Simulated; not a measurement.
# Bi2Ru: one candidate structure, part 2 of 3

Aim: relax Bi2Ru from this start, AlB2 type (P6/mmm, No. 191), and see where it ends.

DFT PBE, scalar-relativistic, plane waves, PAW. The steps go on from the part before.

### 4 Rough relaxation on the coarse mesh (candidate A)

File input.yaml:

```yaml
crystal:
  lattice:
    - [5.1598947348, 0.0, 0.0]
    - [-2.5799473674, 4.4685999212, 0.0]
    - [0.0, 0.0, 3.2708756351]
  atoms:
    - { symbol: Bi, position: [0.3333333333, 0.6666666667, 0.5] }
    - { symbol: Bi, position: [0.6666666667, 0.3333333333, 0.5] }
    - { symbol: Ru, position: [0.0, 0.0, 0.0] }
basis:
  ecutwfc: 420
kpoints:
  mp_grid: { grid: [6, 6, 6] }
hamiltonian:
  xc: pbe
scf:
  occupations: { method: gaussian, width: 0.1 }
  lower_state_search: "off"
output:
  forces: true
  stress: true
  eigenvalues: true
relax:
  adjacent_minimum: "off"
  f_tol: 0.04
  max_steps: 70
  cell: { stress_tol: 0.4 }
```

The run is started by

```bash
$ dft run input.yaml --threads 1 --pin off --max-ram 2560MiB --backend cpu --events-out ev --progress --plain --runs-dir out
```

Output, cut to the lines that bear on the results:

```text
Warning: RAYON_NUM_THREADS=1 ignored (pool sized by the plan → 1); use --threads N
[...]
Pseudopotentials: kind: paw
Pseudopotential: Bi, paw, valence charge 15, recommended cutoff 420 eV (normal), Bi.paw
Pseudopotential: Ru, paw, valence charge 16, recommended cutoff 420 eV (normal), Ru.paw
Functional definition: PBE
[...]
Crystal: 3 atoms, lattice volume = 75.418 Å³
[...]
  F+E_penalty+E_count = -30668.64725408 eV   max|allowed force component| = 2.837e-16 eV/Å   (the final SCF, on the basis selected at the relaxed cell)
  cell:  # Å, volume = 74.6300 Å³
    - [5.215479783361494, 0.0, 0.0]
    - [-2.607739891680747, 4.516737985315213, 0.0]
    - [0.0, 0.0, 3.16806726804012]
  atoms:
    - { symbol: Bi, position: [0.33333333333333337, 0.6666666666666667, 0.49999999999999994] }
    - { symbol: Bi, position: [0.6666666666666667, 0.33333333333333337, 0.49999999999999994] }
    - { symbol: Ru, position: [-1.9624858466768983e-35, -1.4366393489023154e-35, 0.0] }
```

Wall time 12 s (1 thread of Arm Neoverse V2, shared host); peak memory 0.37 GiB.

Relaxation path:

| step | energy from step 1 (eV/cell) | largest force component (eV/Å) | pressure (GPa) | volume (Å³) |
| --- | --- | --- | --- | --- |
| 1 | 0.0000 | 0.0000 | -0.74 | 75.42 |
| 2 | -0.0182 | 0.0000 | 0.76 | 73.81 |
| 3 | -0.0201 | 0.0000 | -0.12 | 74.63 |
| 4 | -0.0199 | 0.0000 | -0.12 | 74.63 |

Step 1 is the start. Step 4 repeats the geometry before it on a plane-wave basis chosen anew for that cell, so its energy need not be comparable with the rows above.

|  | before | after | change |
| --- | --- | --- | --- |
| a (Å) | 5.160 | 5.215 | +1.1 % |
| b (Å) | 5.160 | 5.215 | +1.1 % |
| c (Å) | 3.271 | 3.168 | -3.1 % |
| volume (Å³/atom) | 25.14 | 24.88 | -1.0 % |
| shortest distance (Å) | 2.979 | 3.011 | +1.1 % |
| space group (0.01 Å) | P6/mmm | P6/mmm | same |

Forces and stress were held to the start's 24 operations: a distortion of lower symmetry was not tested.

### 5 The relaxation (candidate A)

File input.yaml:

```yaml
crystal:
  lattice:
    - [5.2154797834, 0.0, 0.0]
    - [-2.6077398917, 4.5167379853, 0.0]
    - [0.0, 0.0, 3.168067268]
  atoms:
    - { symbol: Bi, position: [0.3333333333, 0.6666666667, 0.5] }
    - { symbol: Bi, position: [0.6666666667, 0.3333333333, 0.5] }
    - { symbol: Ru, position: [0.0, 0.0, 0.0] }
basis:
  ecutwfc: 420
kpoints:
  mp_grid: { grid: [12, 12, 14] }
hamiltonian:
  xc: pbe
scf:
  occupations: { method: gaussian, width: 0.1 }
output:
  forces: true
  stress: true
  eigenvalues: true
relax:
  adjacent_minimum: "off"
  f_tol: 0.01
  max_steps: 80
  cell: { stress_tol: 0.05 }
```

The run is started by

```bash
$ dft run input.yaml --threads 1 --pin off --max-ram 2560MiB --backend cpu --events-out ev --progress --plain --runs-dir out
```

Output, cut to the lines that bear on the results:

```text
Warning: RAYON_NUM_THREADS=1 ignored (pool sized by the plan → 1); use --threads N
[...]
[... 4 set-up lines as earlier in the session ...]
[...]
Crystal: 3 atoms, lattice volume = 74.630 Å³
[...]
  cell:  # Å, volume = 74.6324 Å³
    - [5.22725470005816, 1.9086232914789342e-33, -2.58459404054439e-33]
    - [-2.61362735002908, 4.526935362301973, 1.8949227388517783e-33]
    - [-1.3767464515338227e-33, 4.226853140674018e-34, 3.1539112014892243]
  atoms:
    - { symbol: Bi, position: [0.3333333333333333, 0.6666666666666666, 0.5] }
    - { symbol: Bi, position: [0.6666666666666666, 0.3333333333333333, 0.5] }
    - { symbol: Ru, position: [-1.7699321924650829e-34, 2.90187814197381e-34, 3.630630488339952e-35] }
```

Run time: 56 s. Hardware: 1 thread of Arm Neoverse V2, shared host; peak memory 0.53 GiB.

Step by step:

```
step  energy from step 1 (eV/cell)  largest force component (eV/Å)  pressure (GPa)  volume (Å³)
   1                        0.0000                          0.0000           -0.03        74.63
   2                       -0.0007                          0.0000            0.05        74.55
   3                       -0.0007                          0.0000           -0.03        74.63
   4                       -0.0007                          0.0000           -0.03        74.63
```

Step 1 is the start. Step 4 repeats the geometry before it on a plane-wave basis chosen anew for that cell, so its energy need not be comparable with the rows above.

|  | before | after | change |
| --- | --- | --- | --- |
| a (Å) | 5.215 | 5.227 | +0.2 % |
| b (Å) | 5.215 | 5.227 | +0.2 % |
| c (Å) | 3.168 | 3.154 | -0.4 % |
| volume (Å³/atom) | 24.88 | 24.88 | 0.0 % |
| shortest distance (Å) | 3.011 | 3.018 | +0.2 % |
| space group (0.01 Å) | P6/mmm | P6/mmm | same |

The run keeps the 24 symmetry operations of the start, so it could not have lowered the symmetry.

### 6 Variant: ecutwfc 700 eV

input.yaml, as its differences from that of step 5:

```diff
@@ -10,3 +10,3 @@
 basis:
-  ecutwfc: 420
+  ecutwfc: "700 eV"
 kpoints:
@@ -19,4 +19,4 @@
   forces: true
+  eigenvalues: true
   stress: true
-  eigenvalues: true
 relax:
```

The run is started by

```bash
$ dft run input.yaml --threads 1 --pin off --max-ram 2560MiB --backend cpu --events-out ev --progress --plain --runs-dir out
```

Output, cut to the lines that bear on the results:

```text
Warning: RAYON_NUM_THREADS=1 ignored (pool sized by the plan → 1); use --threads N
[...]
[... 4 set-up lines as earlier in the session ...]
[...]
Crystal: 3 atoms, lattice volume = 74.630 Å³
[...]
  cell:  # Å, volume = 74.6318 Å³
    - [5.227217007677354, 6.362077638263113e-33, -1.9086232914789342e-33]
    - [-2.613608503838677, 4.526902719742666, 3.2098536209944786e-33]
    - [-8.212171816166663e-34, 1.6062041934561267e-33, 3.1539299169515154]
  atoms:
    - { symbol: Bi, position: [0.3333333333333333, 0.6666666666666666, 0.5] }
    - { symbol: Bi, position: [0.6666666666666666, 0.3333333333333333, 0.5] }
    - { symbol: Ru, position: [-3.3530272552282636e-34, 1.0896848533126148e-34, -8.633301568203725e-35] }
```

Run time: 1.9 min. Hardware: 1 thread of Arm Neoverse V2, shared host; peak memory 0.76 GiB.

```csv
run,ending,energy change,pressure (GPa),gap (eV),force (eV/Å),cycles,time
step 5,converged,0,0.0,0.00,0.00,-,56 s
variant,converged,-1.8 meV/atom,0.0,0.00,0.00,-,1.9 min
```

Changing the cutoff moves the energy by -1.8 meV/atom. More plane waves (700 against 420 eV) lower the energy, so the reference carries about that much basis error. Cost: 1.9 min against 56 s.

### 7 Reference for the rattle test (candidate A)

File input.yaml:

```yaml
crystal:
  lattice:
    - [0.0, 0.0, -3.1539112015]
    - [2.61362735, -4.5269353623, 0.0]
    - [-7.8408820501, -4.5269353623, 0.0]
  atoms:
    - { symbol: Bi, position: [0.5, 0.5, 0.8333333333] }
    - { symbol: Bi, position: [0.5, 0.0, 0.3333333333] }
    - { symbol: Bi, position: [0.5, 0.0, 0.6666666667] }
    - { symbol: Bi, position: [0.5, 0.5, 0.1666666667] }
    - { symbol: Ru, position: [1.0, 0.5, 0.5] }
    - { symbol: Ru, position: [1.0, 1.0, 0.0] }
basis:
  ecutwfc: 420
kpoints:
  mp_grid: { grid: [8, 6, 4] }
hamiltonian:
  xc: pbe
scf:
  occupations: { method: gaussian, width: 0.1 }
output:
  forces: true
  stress: true
  eigenvalues: true
```

The run is started by

```bash
$ dft run input.yaml --threads 1 --pin off --max-ram 2560MiB --backend cpu --events-out ev --progress --plain --runs-dir out
```

Output, cut to the lines that bear on the results:

```text
[...]
SCF converged after 7 iterations
Free energy (F): -61337.411395 eV
[...]
E sigma→0 (E₀):  -61337.375232 eV
Entropy (-TS):   -0.072325 eV (-12.054 meV/atom)
Fermi energy:    13.964386 eV
[...]
--- Forces (eV/Å), atoms counted from 1 ---
  atom   1  Bi     0.00624252     0.00360412     0.00000000
  atom   2  Bi     0.00624252     0.00360412     0.00000000
  atom   3  Bi    -0.00624252    -0.00360412     0.00000000
  atom   4  Bi    -0.00624252    -0.00360412     0.00000000
  atom   5  Ru    -0.00000000     0.00000000     0.00000000
  atom   6  Ru     0.00000000     0.00000000     0.00000000
[...]
--- Stress (GPa, compression-positive) ---
        0.170274       0.029017       0.000000
        0.029017       0.136769      -0.000000
        0.000000      -0.000000       0.112093
  P = ⅓ Tr σ = 0.1397 GPa (1.397 kbar)
--- Band table (eV; the first three rows and the last of 60) ---
[...]
```

Run time: 20 s. Hardware: 1 thread of Arm Neoverse V2, shared host; peak memory 0.6 GiB.

The cell is 2 times the relaxed one, so that distortions of longer period can show.

[end of part 2 of 3]
